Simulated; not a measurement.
# TaW: a trial structure relaxed

Aim: relax a trial structure of TaW and see where it ends.

Method: DFT PBE, scalar-relativistic, plane waves, PAW.

## 1. The structure to begin with

It takes space group Pmm2 (No. 25, orthorhombic). The conventional cell has a = 2.208 Å, b = 4.634 Å, c = 3.976 Å, α = 90.00°, β = 90.00°, γ = 90.00°. Ta (site symmetry mm2) is surrounded by 2 W at 1.93 to 2.05 Å and 2 Ta at 2.21 Å. W (site symmetry mm2) is surrounded by 2 Ta at 1.93 to 2.05 Å and 2 W at 2.21 Å.

Structure file:

```
Ta W
1.0
     2.20754    0.00000    0.00000
     0.00000    4.63366    0.00000
     0.00000    0.00000    3.97592
Ta W
1 1
Direct
  0.00000 0.00000 0.08122
  0.00000 0.00000 0.59591
```

A structure generator made this guess: random cell by space group and Wyckoff sites (Pmm2, No. 25). Lengths come from tabulated atomic sizes and are only a guess.

## 2. A first look at the guess

Input file input.yaml:

```yaml
crystal:
  lattice:
    - [2.20753929, 0.0, 0.0]
    - [0.0, 4.63365635, 0.0]
    - [0.0, 0.0, 3.97591848]
  atoms:
    - { symbol: Ta, position: [0.0, 0.0, 0.08121646] }
    - { symbol: W, position: [0.0, 0.0, 0.5959079] }
basis:
  ecutwfc: 420
kpoints:
  mp_grid: { grid: [8, 4, 4] }
hamiltonian:
  xc: pbe
scf:
  occupations: { method: gaussian, width: 0.1 }
  lower_state_search: "off"
output:
  forces: true
  stress: true
  eigenvalues: true
```

Started as:

```console
$ dft run input.yaml --threads 1 --pin off --max-ram 2560MiB --backend cpu --events-out ev --progress --plain --runs-dir out
```

Standard output, shortened:

```text
[...]
SCF converged after 10 iterations
Free energy (F): -20301.527399 eV
[...]
E sigma→0 (E₀):  -20301.517060 eV
Entropy (-TS):   -0.020678 eV (-10.339 meV/atom)
Fermi energy:    15.668087 eV
[...]
--- Forces (eV/Å), atoms counted from 1 ---
  atom   1  Ta    -0.00000000    -0.00000000     8.25835080
  atom   2  W      0.00000000     0.00000000    -8.25834645
[...]
--- Stress (GPa, compression-positive) ---
      155.489716      -0.000000       0.000000
       -0.000000      -4.032683       0.000000
        0.000000       0.000000     312.583801
  P = ⅓ Tr σ = 154.6803 GPa (1546.803 kbar)
--- Band table (eV; the first three rows and the last of 45) ---
  k-point 0: bands = ["-58.2284", "-51.6058", "-26.6926", "-22.3777", "-19.9679", "-17.9778", "-15.0922", "-15.0816", "7.9663", "9.2926", "9.7080", "11.0969", "13.1914", "16.4693", "17.8058", "18.3873", "20.4765", "21.4959"]
[...]
```

Wall time 8.2 s (1 thread of Intel Xeon at 2.50GHz (Skylake/Cascade Lake), shared host); peak memory 0.35 GiB.

The probe gives pressure 154.7 GPa, largest force 8.26 eV/Å, gap on this mesh none (metal). A cheap, loose relaxation comes first.

## 3. Coarse relaxation

input.yaml, as its differences from that of step 2:

```diff
@@ -21 +21,6 @@
   eigenvalues: true
+relax:
+  adjacent_minimum: "off"
+  f_tol: 0.04
+  max_steps: 70
+  cell: { stress_tol: 0.4 }
```

Started as:

```console
$ dft run input.yaml --threads 1 --pin off --max-ram 2560MiB --backend cpu --events-out ev --progress --plain --runs-dir out
```

Standard output:

```text
Warning: RAYON_NUM_THREADS=1 ignored (pool sized by the plan → 1); use --threads N
Engine: dft, x86_64-unknown-linux-gnu
Pseudopotentials: kind: paw
Pseudopotential: Ta, paw, valence charge 13, recommended cutoff 420 eV (normal), Ta.paw
Pseudopotential: W, paw, valence charge 14, recommended cutoff 420 eV (normal), W.paw
Functional definition: PBE
  parameter kappa = 0.804
  parameter beta = 0.06672455060314922
  exchange = pbe_x(kappa = kappa, mu = beta*pi^2/3)
  correlation = pbe_c(beta = beta)
Crystal: 2 atoms, lattice volume = 40.670 Å³
Basis set: ecut = 420 eV, 797 PW (Γ), exchange–correlation on 30×64×54 points (8 copies of the dense FFT grid, shifted against one another)
Bands: 18, of which v1, the nominal top of the filled ones, is band 14 counted from 1 (13 counted from 0)
Symmetry: 4 space group operations
Space group: Pmm2 (ITA 25), of the structure as read, at distance tolerance 3.4e-5 Å
k-points: 45 of 128 (time reversal used)
Non-local potential: Ta, projectors of the file, l = 0: 3, l = 1: 2, l = 2: 2, l = 3: 1
Non-local potential: W, projectors of the file, l = 0: 3, l = 1: 2, l = 2: 2, l = 3: 1
PAW form: soft (Blöchl's): semilocal exchange-correlation on the pseudo side does not see the compensation charge
PAW one-centre angular grid: Ta, 590 points (default); XC on 64 Gauss nodes
PAW one-centre angular grid: W, 590 points (default); XC on 64 Gauss nodes
Initial density: superposition of atomic densities (neutral atoms: chi_scale 0, normalization atom), corrected by the library's trained network
Initial wavefunctions: pseudopotential atomic-orbital guess
Functional: x = pbe(κ = 0.804, μ = 0.2195149727645171), c = pbe(β = 0.06672455060314922)
SCF iter   1: F=—  HF=-20301.641646 eV  |F-HF|=—  |Δ(HF+E_count)|=         —  Δρ=3.35e-2  dr2=7.25e-1  ethr=1.77e-3  ⟨swp⟩=6.4  Hψ=4382  notcnv=0
preconditioner: auto → LDOS  [insulator: Δε(μ)=0.178 eV  Ē_g=7.111 eV  σ=0.100 eV  W_gap=0.69  n_scr=8 (ndim 8)  ℏωp=19.3 eV  f_vac=0.167  D(μ)=0.48/eV (n_scr^D=2)  ε∞_Penn≈8.4  β→1.0]
SCF iter   2: F=—  HF=-20301.856798 eV  |F-HF|=—  |Δ(HF+E_count)|=   2.15e-1  Δρ=3.91e-2  dr2=1.41e0  ethr=1.77e-3  ⟨swp⟩=3.0  Hψ=2016  notcnv=0  defer=15
SCF iter   3: F=—  HF=-20301.529828 eV  |F-HF|=—  |Δ(HF+E_count)|=   3.27e-1  Δρ=8.75e-3  dr2=6.48e-2  ethr=1.77e-3  ⟨swp⟩=2.4  Hψ=1454  notcnv=0  defer=16
SCF iter   4: F=—  HF=-20301.527858 eV  |F-HF|=—  |Δ(HF+E_count)|=   1.97e-3  Δρ=3.29e-3  dr2=4.08e-3  ethr=2.40e-4  ⟨swp⟩=2.0  Hψ=1267  notcnv=0  defer=15
SCF iter   5: F=—  HF=-20301.527391 eV  |F-HF|=—  |Δ(HF+E_count)|=   4.67e-4  Δρ=1.12e-3  dr2=6.72e-4  ethr=1.51e-5  ⟨swp⟩=2.2  Hψ=1182  notcnv=0  defer=15
SCF iter   6: F=—  HF=-20301.527389 eV  |F-HF|=—  |Δ(HF+E_count)|=   2.01e-6  Δρ=3.94e-4  dr2=1.35e-4  ethr=2.49e-6  ⟨swp⟩=2.0  Hψ=1190  notcnv=0  defer=15
SCF iter   7: F=—  HF=-20301.527377 eV  |F-HF|=—  |Δ(HF+E_count)|=   1.26e-5  Δρ=1.84e-4  dr2=1.84e-5  ethr=5.00e-7  ⟨swp⟩=2.1  Hψ=1220  notcnv=0  defer=15
SCF iter   8: F=—  HF=-20301.527399 eV  |F-HF|=—  |Δ(HF+E_count)|=   2.24e-5  Δρ=7.82e-5  dr2=4.86e-6  ethr=6.80e-8  ⟨swp⟩=2.0  Hψ=949  notcnv=0  defer=15
SCF iter   9: F=—  HF=-20301.527399 eV  |F-HF|=—  |Δ(HF+E_count)|=   3.34e-7  Δρ=3.26e-5  dr2=6.34e-7  ethr=1.80e-8  ⟨swp⟩=1.7  Hψ=875  notcnv=0  defer=15
SCF iter  10: F=-20301.527399 eV  HF=-20301.527399 eV  |F-HF|=3.64e-9  |Δ(HF+E_count)|=   8.19e-8  Δρ=4.09e-6  dr2=9.44e-9  ethr=3.70e-10  ⟨swp⟩=6.8  Hψ=4097  notcnv=0
SCF 1 converged in 10 iterations: F = -20301.527399 eV  dr2 = 9.44e-9
relax step   1: F+E_penalty+E_count = -20301.52739872 eV  Δ(F+E_penalty+E_count) = +0.000e0 eV  max|allowed force component| = 8.258e0 eV/Å  Δτ_max = 0.0000 Å  P = +154.680 GPa  Ω = 40.670 Å³  (10 SCF iters, dr2 threshold 1.00e-7 eV, accepted)
Crystal: 2 atoms, lattice volume = 43.695 Å³
Basis set: ecut = 420 eV, 841 PW (Γ), exchange–correlation on 30×64×54 points (8 copies of the dense FFT grid, shifted against one another)
Initial density: handed on by an earlier stage of this run
Initial wavefunctions: those handed on with the density
iter 1 solved again at ethr=1.46e-3 eV; its pass at ethr=3.10e-3 eV (dr2=3.94e-1 eV) is discarded
SCF iter   1: F=—  HF=-20305.793833 eV  |F-HF|=—  |Δ(HF+E_count)|=         —  Δρ=1.94e-2  dr2=3.95e-1  ethr=1.46e-3  ⟨swp⟩=1.0  Hψ=5774  notcnv=0
preconditioner: auto → LDOS  [metal: Δε(μ)=0.041 eV  Ē_g=6.281 eV  σ=0.100 eV  W_gap=0.23  n_scr=8 (ndim 8)  ℏωp=18.6 eV  f_vac=0.116  D(μ)=2.79/eV (n_scr^D=30)  β→1.0]
SCF iter   2: F=—  HF=-20305.731675 eV  |F-HF|=—  |Δ(HF+E_count)|=   6.22e-2  Δρ=1.50e-2  dr2=1.60e-1  ethr=1.46e-3  ⟨swp⟩=3.9  Hψ=1972  notcnv=0
SCF iter   3: F=—  HF=-20305.689492 eV  |F-HF|=—  |Δ(HF+E_count)|=   4.22e-2  Δρ=3.90e-3  dr2=1.74e-2  ethr=5.93e-4  ⟨swp⟩=2.2  Hψ=1644  notcnv=0  defer=17
SCF iter   4: F=—  HF=-20305.685218 eV  |F-HF|=—  |Δ(HF+E_count)|=   4.27e-3  Δρ=1.03e-3  dr2=1.33e-3  ethr=6.44e-5  ⟨swp⟩=2.0  Hψ=1176  notcnv=0  defer=17
SCF iter   5: F=—  HF=-20305.685049 eV  |F-HF|=—  |Δ(HF+E_count)|=   1.69e-4  Δρ=2.93e-4  dr2=5.91e-5  ethr=4.92e-6  ⟨swp⟩=2.0  Hψ=973  notcnv=0  defer=17
SCF iter   6: F=—  HF=-20305.685066 eV  |F-HF|=—  |Δ(HF+E_count)|=   1.70e-5  Δρ=6.43e-5  dr2=2.38e-6  ethr=2.19e-7  ⟨swp⟩=2.0  Hψ=1022  notcnv=0  defer=17
SCF iter   7: F=-20305.685067 eV  HF=-20305.685067 eV  |F-HF|=3.34e-8  |Δ(HF+E_count)|=   1.08e-6  Δρ=1.50e-5  dr2=7.96e-8  ethr=7.41e-10  ⟨swp⟩=7.2  Hψ=4388  notcnv=0
SCF 2 converged in 7 iterations: F = -20305.685067 eV  dr2 = 7.96e-8
relax step   2: F+E_penalty+E_count = -20305.68506675 eV  Δ(F+E_penalty+E_count) = -4.158e0 eV  max|allowed force component| = 1.272e0 eV/Å  Δτ_max = 0.0357 Å  P = +98.681 GPa  Ω = 43.695 Å³  energy of the carried Pulay correction = -1.964e-3 eV  (7 SCF iters, dr2 threshold 2.00e-7 eV, accepted)
Crystal: 2 atoms, lattice volume = 47.428 Å³
Basis set: ecut = 420 eV, 915 PW (Γ), exchange–correlation on 30×64×54 points (8 copies of the dense FFT grid, shifted against one another)
iter 1 solved again at ethr=1.28e-3 eV; its pass at ethr=3.10e-3 eV (dr2=3.45e-1 eV) is discarded
SCF iter   1: F=—  HF=-20308.683539 eV  |F-HF|=—  |Δ(HF+E_count)|=         —  Δρ=1.59e-2  dr2=3.45e-1  ethr=1.28e-3  ⟨swp⟩=1.0  Hψ=5627  notcnv=0
preconditioner: auto → LDOS  [metal: Δε(μ)=0.029 eV  Ē_g=5.556 eV  σ=0.100 eV  W_gap=0.16  n_scr=8 (ndim 8)  ℏωp=17.9 eV  f_vac=0.087  D(μ)=2.16/eV (n_scr^D=12)  β→1.0]
SCF iter   2: F=—  HF=-20308.609220 eV  |F-HF|=—  |Δ(HF+E_count)|=   7.43e-2  Δρ=1.13e-2  dr2=5.33e-2  ethr=1.28e-3  ⟨swp⟩=2.4  Hψ=1349  notcnv=0
SCF iter   3: F=—  HF=-20308.598400 eV  |F-HF|=—  |Δ(HF+E_count)|=   1.08e-2  Δρ=2.06e-3  dr2=4.49e-3  ethr=1.97e-4  ⟨swp⟩=2.4  Hψ=1680  notcnv=0  defer=11
SCF iter   4: F=—  HF=-20308.597699 eV  |F-HF|=—  |Δ(HF+E_count)|=   7.00e-4  Δρ=5.38e-4  dr2=3.16e-4  ethr=1.66e-5  ⟨swp⟩=2.0  Hψ=954  notcnv=0  defer=11
SCF iter   5: F=—  HF=-20308.597681 eV  |F-HF|=—  |Δ(HF+E_count)|=   1.87e-5  Δρ=2.47e-4  dr2=7.06e-5  ethr=1.17e-6  ⟨swp⟩=2.3  Hψ=1177  notcnv=0  defer=11
SCF iter   6: F=—  HF=-20308.597680 eV  |F-HF|=—  |Δ(HF+E_count)|=   9.32e-7  Δρ=8.40e-5  dr2=6.07e-6  ethr=2.62e-7  ⟨swp⟩=2.0  Hψ=1150  notcnv=0  defer=11
SCF iter   7: F=—  HF=-20308.597680 eV  |F-HF|=—  |Δ(HF+E_count)|=   8.13e-9  Δρ=2.21e-5  dr2=2.43e-7  ethr=2.25e-8  ⟨swp⟩=2.1  Hψ=1068  notcnv=0  defer=11
SCF iter   8: F=-20308.597680 eV  HF=-20308.597680 eV  |F-HF|=1.53e-8  |Δ(HF+E_count)|=   8.69e-8  Δρ=6.51e-6  dr2=3.07e-8  ethr=7.41e-10  ⟨swp⟩=7.2  Hψ=3709  notcnv=0
SCF 3 converged in 8 iterations: F = -20308.597680 eV  dr2 = 3.07e-8
relax step   3: F+E_penalty+E_count = -20308.59767987 eV  Δ(F+E_penalty+E_count) = -2.913e0 eV  max|allowed force component| = 7.512e-1 eV/Å  Δτ_max = 0.0011 Å  P = +55.451 GPa  Ω = 47.428 Å³  energy of the carried Pulay correction = -4.203e-3 eV  (8 SCF iters, dr2 threshold 2.00e-7 eV, accepted)
[... from here on, the SCF cycles and remarks between the steps are left out ...]
relax step   4: F+E_penalty+E_count = -20310.29857690 eV  Δ(F+E_penalty+E_count) = -1.701e0 eV  max|allowed force component| = 4.614e-1 eV/Å  Δτ_max = 0.0009 Å  P = +29.754 GPa  Ω = 48.837 Å³  energy of the carried Pulay correction = -5.000e-3 eV  (7 SCF iters, dr2 threshold 2.00e-7 eV, accepted)
relax step   5: F+E_penalty+E_count = -20311.20335910 eV  Δ(F+E_penalty+E_count) = -9.048e-1 eV  max|allowed force component| = 2.016e-1 eV/Å  Δτ_max = 0.0018 Å  P = +13.439 GPa  Ω = 50.385 Å³  energy of the carried Pulay correction = -5.848e-3 eV  (7 SCF iters, dr2 threshold 2.00e-7 eV, accepted)
relax step   6: F+E_penalty+E_count = -20311.73761878 eV  Δ(F+E_penalty+E_count) = -5.343e-1 eV  max|allowed force component| = 6.001e-2 eV/Å  Δτ_max = 0.0016 Å  P = +2.830 GPa  Ω = 50.141 Å³  energy of the carried Pulay correction = -5.717e-3 eV  (6 SCF iters, dr2 threshold 2.00e-7 eV, accepted)
relax step   7: F+E_penalty+E_count = -20312.10825264 eV  Δ(F+E_penalty+E_count) = -3.706e-1 eV  max|allowed force component| = 1.184e-2 eV/Å  Δτ_max = 0.0008 Å  P = -1.688 GPa  Ω = 48.433 Å³  energy of the carried Pulay correction = -4.775e-3 eV  (6 SCF iters, dr2 threshold 2.00e-7 eV, accepted)
relax step   8: F+E_penalty+E_count = -20312.51379390 eV  Δ(F+E_penalty+E_count) = -4.055e-1 eV  max|allowed force component| = 5.679e-3 eV/Å  Δτ_max = 0.0004 Å  P = -4.974 GPa  Ω = 46.413 Å³  energy of the carried Pulay correction = -3.614e-3 eV  (6 SCF iters, dr2 threshold 2.00e-7 eV, accepted)
relax step   9: F+E_penalty+E_count = -20312.98598043 eV  Δ(F+E_penalty+E_count) = -4.722e-1 eV  max|allowed force component| = 1.885e-2 eV/Å  Δτ_max = 0.0004 Å  P = -7.315 GPa  Ω = 44.275 Å³  energy of the carried Pulay correction = -2.325e-3 eV  (6 SCF iters, dr2 threshold 2.00e-7 eV, accepted)
relax step  10: F+E_penalty+E_count = -20313.56312079 eV  Δ(F+E_penalty+E_count) = -5.771e-1 eV  max|allowed force component| = 3.350e-2 eV/Å  Δτ_max = 0.0004 Å  P = -8.273 GPa  Ω = 42.052 Å³  energy of the carried Pulay correction = -9.153e-4 eV  (6 SCF iters, dr2 threshold 2.00e-7 eV, accepted)
relax step  11: F+E_penalty+E_count = -20314.11180820 eV  Δ(F+E_penalty+E_count) = -5.487e-1 eV  max|allowed force component| = 4.224e-2 eV/Å  Δτ_max = 0.0001 Å  P = -3.497 GPa  Ω = 39.375 Å³  energy of the carried Pulay correction = +8.863e-4 eV  (6 SCF iters, dr2 threshold 2.00e-7 eV, accepted)
relax step  12: F+E_penalty+E_count = -20314.12128283 eV  Δ(F+E_penalty+E_count) = -9.475e-3 eV  max|allowed force component| = 2.940e-2 eV/Å  Δτ_max = 0.0003 Å  P = +7.684 GPa  Ω = 36.784 Å³  energy of the carried Pulay correction = +2.749e-3 eV  (7 SCF iters, dr2 threshold 2.00e-7 eV, accepted)
relax step  13: F+E_penalty+E_count = -20314.23235991 eV  Δ(F+E_penalty+E_count) = -1.111e-1 eV  max|allowed force component| = 1.090e-2 eV/Å  Δτ_max = 0.0005 Å  P = +1.327 GPa  Ω = 37.969 Å³  energy of the carried Pulay correction = +1.881e-3 eV  (7 SCF iters, dr2 threshold 2.00e-7 eV, accepted)
relax step  14: F+E_penalty+E_count = -20314.23637755 eV  Δ(F+E_penalty+E_count) = -4.018e-3 eV  max|allowed force component| = 1.770e-3 eV/Å  Δτ_max = 0.0003 Å  P = +1.038 GPa  Ω = 38.106 Å³  energy of the carried Pulay correction = +1.783e-3 eV  (6 SCF iters, dr2 threshold 2.00e-7 eV, accepted)
relax step  15: F+E_penalty+E_count = -20314.23701959 eV  Δ(F+E_penalty+E_count) = -6.420e-4 eV  max|allowed force component| = 2.318e-4 eV/Å  Δτ_max = 0.0000 Å  P = +0.193 GPa  Ω = 38.241 Å³  energy of the carried Pulay correction = +1.686e-3 eV  (6 SCF iters, dr2 threshold 2.00e-7 eV, accepted)
relax step  16: F+E_penalty+E_count = -20314.35069823 eV  Δ(F+E_penalty+E_count) = -1.137e-1 eV  max|allowed force component| = 2.183e-4 eV/Å  Δτ_max = 0.0000 Å  P = +3.863 GPa  Ω = 38.241 Å³  stress off target by 8.57e0 GPa  SCF on the basis re-selected at this cell (its energy is not comparable with the rows above)  (8 SCF iters)
relax step  17: F+E_penalty+E_count = -20314.36754634 eV  Δ(F+E_penalty+E_count) = -1.685e-2 eV  max|allowed force component| = 3.162e-4 eV/Å  Δτ_max = 0.0000 Å  P = +0.447 GPa  Ω = 38.911 Å³  energy of the carried Pulay correction = -2.329e-4 eV  (7 SCF iters, dr2 threshold 2.00e-7 eV, accepted)
relax step  18: F+E_penalty+E_count = -20314.36785529 eV  Δ(F+E_penalty+E_count) = -3.089e-4 eV  max|allowed force component| = 3.203e-4 eV/Å  Δτ_max = 0.0000 Å  P = -0.072 GPa  Ω = 39.020 Å³  energy of the carried Pulay correction = -2.701e-4 eV  (6 SCF iters, dr2 threshold 2.00e-7 eV, accepted)
iter 1 solved again at ethr=4.15e-8 eV; its pass at ethr=3.10e-3 eV (dr2=1.12e-5 eV) is discarded
SCF iter   1: F=—  HF=-20314.368126 eV  |F-HF|=—  |Δ(HF+E_count)|=         —  Δρ=1.27e-4  dr2=2.45e-7  ethr=4.15e-8  ⟨swp⟩=3.9  Hψ=5920  notcnv=0
preconditioner: auto → none  [insulator: Δε(μ)=0.103 eV  Ē_g=4.791 eV  σ=0.100 eV  W_gap=0.50  n_scr=8 (ndim 8)  ℏωp=19.7 eV  f_vac=0.000  D(μ)=1.99/eV (n_scr^D=16)  ε∞_Penn≈17.9]
SCF iter   2: F=—  HF=-20314.368133 eV  |F-HF|=—  |Δ(HF+E_count)|=   7.15e-6  Δρ=6.33e-5  dr2=5.75e-8  ethr=9.06e-10  ⟨swp⟩=1.8  Hψ=1020  notcnv=0
SCF iter   3: F=—  HF=-20314.368137 eV  |F-HF|=—  |Δ(HF+E_count)|=   3.76e-6  Δρ=2.82e-6  dr2=6.04e-9  ethr=2.13e-10  ⟨swp⟩=2.8  Hψ=1411  notcnv=0
SCF iter   4: F=—  HF=-20314.368137 eV  |F-HF|=—  |Δ(HF+E_count)|=   1.66e-9  Δρ=1.62e-6  dr2=1.52e-9  ethr=2.24e-11  ⟨swp⟩=2.0  Hψ=1075  notcnv=0
iter 5 did not close the SCF: its close was put off for the readings that it lacked (scf_convergence_deferred on its scf_iter line)
SCF iter   5: F=-20314.368137 eV  HF=-20314.368137 eV  |F-HF|=2.76e-10  |Δ(HF+E_count)|=  8.00e-10  Δρ=6.97e-7  dr2=4.83e-11  ethr=5.62e-12  ⟨swp⟩=2.0  Hψ=1053  notcnv=0
SCF iter   6: F=-20314.368137 eV  HF=-20314.368137 eV  |F-HF|=7.28e-12  |Δ(HF+E_count)|=  2.87e-10  Δρ=1.82e-7  dr2=3.16e-12  ethr=1.00e-12  ⟨swp⟩=2.0  Hψ=2289  notcnv=0
SCF 19 converged in 6 iterations: F = -20314.368137 eV  dr2 = 3.16e-12
relax step  19: F+E_penalty+E_count = -20314.36813669 eV  Δ(F+E_penalty+E_count) = -2.814e-4 eV  max|allowed force component| = 3.135e-4 eV/Å  Δτ_max = 0.0000 Å  P = -0.069 GPa  Ω = 39.020 Å³  stress off target by 1.35e-1 GPa  SCF on the basis re-selected at this cell (its energy is not comparable with the rows above)  (6 SCF iters)
basis re-selected at this cell: Δ(F+E_penalty+E_count) = -2.814e-4 eV, ΔP = +0.003 GPa vs the last step (what re-selecting the basis moved, of the pressure what is left beyond the Pulay correction that the steps carried, after the strain that the cell walked since its last selection, with what the two solves' SCF thresholds leave and, on support functions, any second-order correction that the steps lacked; it is no measure of the basis error at this ecutwfc). This SCF's stress stands 1.35e-1 GPa from its target on what of the cell is left free (relax.cell.stress_tol is 4.00e-1 GPa) and its largest allowed force component is 3.13e-4 eV/Å (relax.f_tol is 4.00e-2 eV/Å): within both
SCF converged after 6 iterations
Free energy (F): -20314.368137 eV
Harris-Foulkes:  -20314.368137 eV  (|F-HF|=7.28e-12)
Internal energy: -20314.358189 eV  (E = F + TS)
E sigma→0 (E₀):  -20314.363163 eV
Entropy (-TS):   -0.009948 eV (-4.974 meV/atom)
Fermi energy:    17.276807 eV
--- Per-component energies (eV) ---
  E_band       = -273.699421
  E_kinetic    = 812.131443
  E_local      = -1445.876473  (includes V_loc(G=0)·N_el)
  E_nonlocal   = 18.676325
  E_hartree    = 509.417637
  E_xc         = -482.698328
  E_vxc        = -439.346552  (∫ρ·V_xc dr)
  E_paw        = -16959.523706  (= ΣΔE_a)
  E_vpaw       = -238.119537  (= ΣTr[D̂ρ^β])
  E_aug_tail   = 0.000100  (compensation charges beyond the density's cutoff)
  E_ewald      = -2766.485186
  E_smearing   = -0.009948  (= −TS)
  E_closure    = 0.000000  (closes the sum)
  Σ components = -20314.368137   (vs F -20314.368137, Δ=0.00e0)
--- Forces (eV/Å), atoms counted from 1 ---
  atom   1  Ta    -0.00000000    -0.00000000    -0.00031309
  atom   2  W      0.00000000     0.00000000     0.00031390
  max |Σ_I F_I| component: 8.12e-7 eV/Å
--- Stress (GPa, compression-positive) ---
       -0.135087      -0.000000       0.000000
       -0.000000       0.012116       0.000000
        0.000000       0.000000      -0.085155
  P = ⅓ Tr σ = -0.0694 GPa (-0.694 kbar)
--- Band table (eV; the first three rows and the last of 45) ---
  k-point 0: bands = ["-56.3396", "-50.3345", "-20.7661", "-20.1154", "-20.0820", "-16.8272", "-16.3192", "-16.1823", "9.5082", "13.0995", "13.8741", "13.9065", "15.0701", "17.1563", "18.5999", "18.8471", "22.0057", "22.8249"]
  k-point 1: bands = ["-56.3394", "-50.3349", "-20.7198", "-20.1151", "-20.0817", "-16.9022", "-16.3199", "-16.1830", "9.9922", "12.4515", "13.9881", "14.4268", "14.9215", "17.0382", "19.0000", "19.2373", "21.9961", "22.0191"]
  k-point 2: bands = ["-56.3393", "-50.3353", "-20.6718", "-20.1148", "-20.0814", "-16.9787", "-16.3207", "-16.1837", "11.0398", "11.2812", "14.1514", "14.7210", "15.6598", "16.0468", "19.7426", "19.9396", "20.8882", "21.1714"]
  k-point 44: bands = ["-56.2049", "-50.1413", "-21.0020", "-20.8823", "-20.4588", "-17.3838", "-17.3371", "-16.6814", "13.3614", "13.6173", "15.7058", "15.9223", "16.2941", "16.4582", "18.3382", "19.1552", "24.3239", "26.1163"]
--- Relaxed structure (17 steps of the walk, 17 accepted, 2 SCFs on fresh bases) ---
  F+E_penalty+E_count = -20314.36813669 eV   max|allowed force component| = 3.135e-4 eV/Å   (the final SCF, on the basis selected at the relaxed cell)
  cell:  # Å, volume = 39.0200 Å³
    - [2.6888387003550287, 2.3595964075731657e-17, -1.140491512010142e-32]
    - [4.9528264012861974e-17, 2.731180160557201, -1.4832173243643505e-32]
    - [-2.0540976549886297e-32, -1.272677713744649e-32, 5.313399783896733]
  atoms:
    - { symbol: Ta, position: [4.133832537269849e-34, -1.8833658349533472e-35, 0.08856429805268137] }
    - { symbol: W, position: [-4.133832537269852e-34, 1.8833658349533814e-35, 0.5885600619473187] }
```

Wall time 2.4 min (1 thread of Intel Xeon at 2.50GHz (Skylake/Cascade Lake), shared host); peak memory 0.37 GiB.

Relaxation path:

| step | energy from step 1 (eV/cell) | largest force component (eV/Å) | pressure (GPa) | volume (Å³) |
| --- | --- | --- | --- | --- |
| 1 | 0.0000 | 8.2583 | 154.68 | 40.67 |
| 2 | -4.1577 | 1.2723 | 98.68 | 43.69 |
| 3 | -7.0703 | 0.7512 | 55.45 | 47.43 |
| 4 | -8.7712 | 0.4614 | 29.75 | 48.84 |
| 5 | -9.6760 | 0.2016 | 13.44 | 50.39 |
| 6 | -10.2102 | 0.0600 | 2.83 | 50.14 |
| 7 | -10.5809 | 0.0118 | -1.69 | 48.43 |
| 8 | -10.9864 | 0.0057 | -4.97 | 46.41 |
| 9 | -11.4586 | 0.0188 | -7.32 | 44.27 |
| 10 | -12.0357 | 0.0335 | -8.27 | 42.05 |
| 11 | -12.5844 | 0.0422 | -3.50 | 39.37 |
| 12 | -12.5939 | 0.0294 | 7.68 | 36.78 |
| 13 | -12.7050 | 0.0109 | 1.33 | 37.97 |
| 14 | -12.7090 | 0.0018 | 1.04 | 38.11 |
| 15 | -12.7096 | 0.0002 | 0.19 | 38.24 |
| 16 | -12.8233 | 0.0002 | 3.86 | 38.24 |
| 17 | -12.8401 | 0.0003 | 0.45 | 38.91 |
| 18 | -12.8405 | 0.0003 | -0.07 | 39.02 |
| 19 | -12.8407 | 0.0003 | -0.07 | 39.02 |

Step 1 is the start. Steps 16, 19 each repeat the geometry before them on a plane-wave basis chosen anew, so the energy can jump there without any move.

|  | before | after | change |
| --- | --- | --- | --- |
| a (Å) | 2.208 | 2.689 | +21.8 % |
| b (Å) | 4.634 | 2.731 | -41.1 % |
| c (Å) | 3.976 | 5.313 | +33.6 % |
| volume (Å³/atom) | 20.33 | 19.51 | -4.1 % |
| shortest distance (Å) | 1.930 | 2.657 | +37.7 % |
| space group (0.01 Å) | Pmm2 | Pmmm | changed |

[end of part 1 of 2]
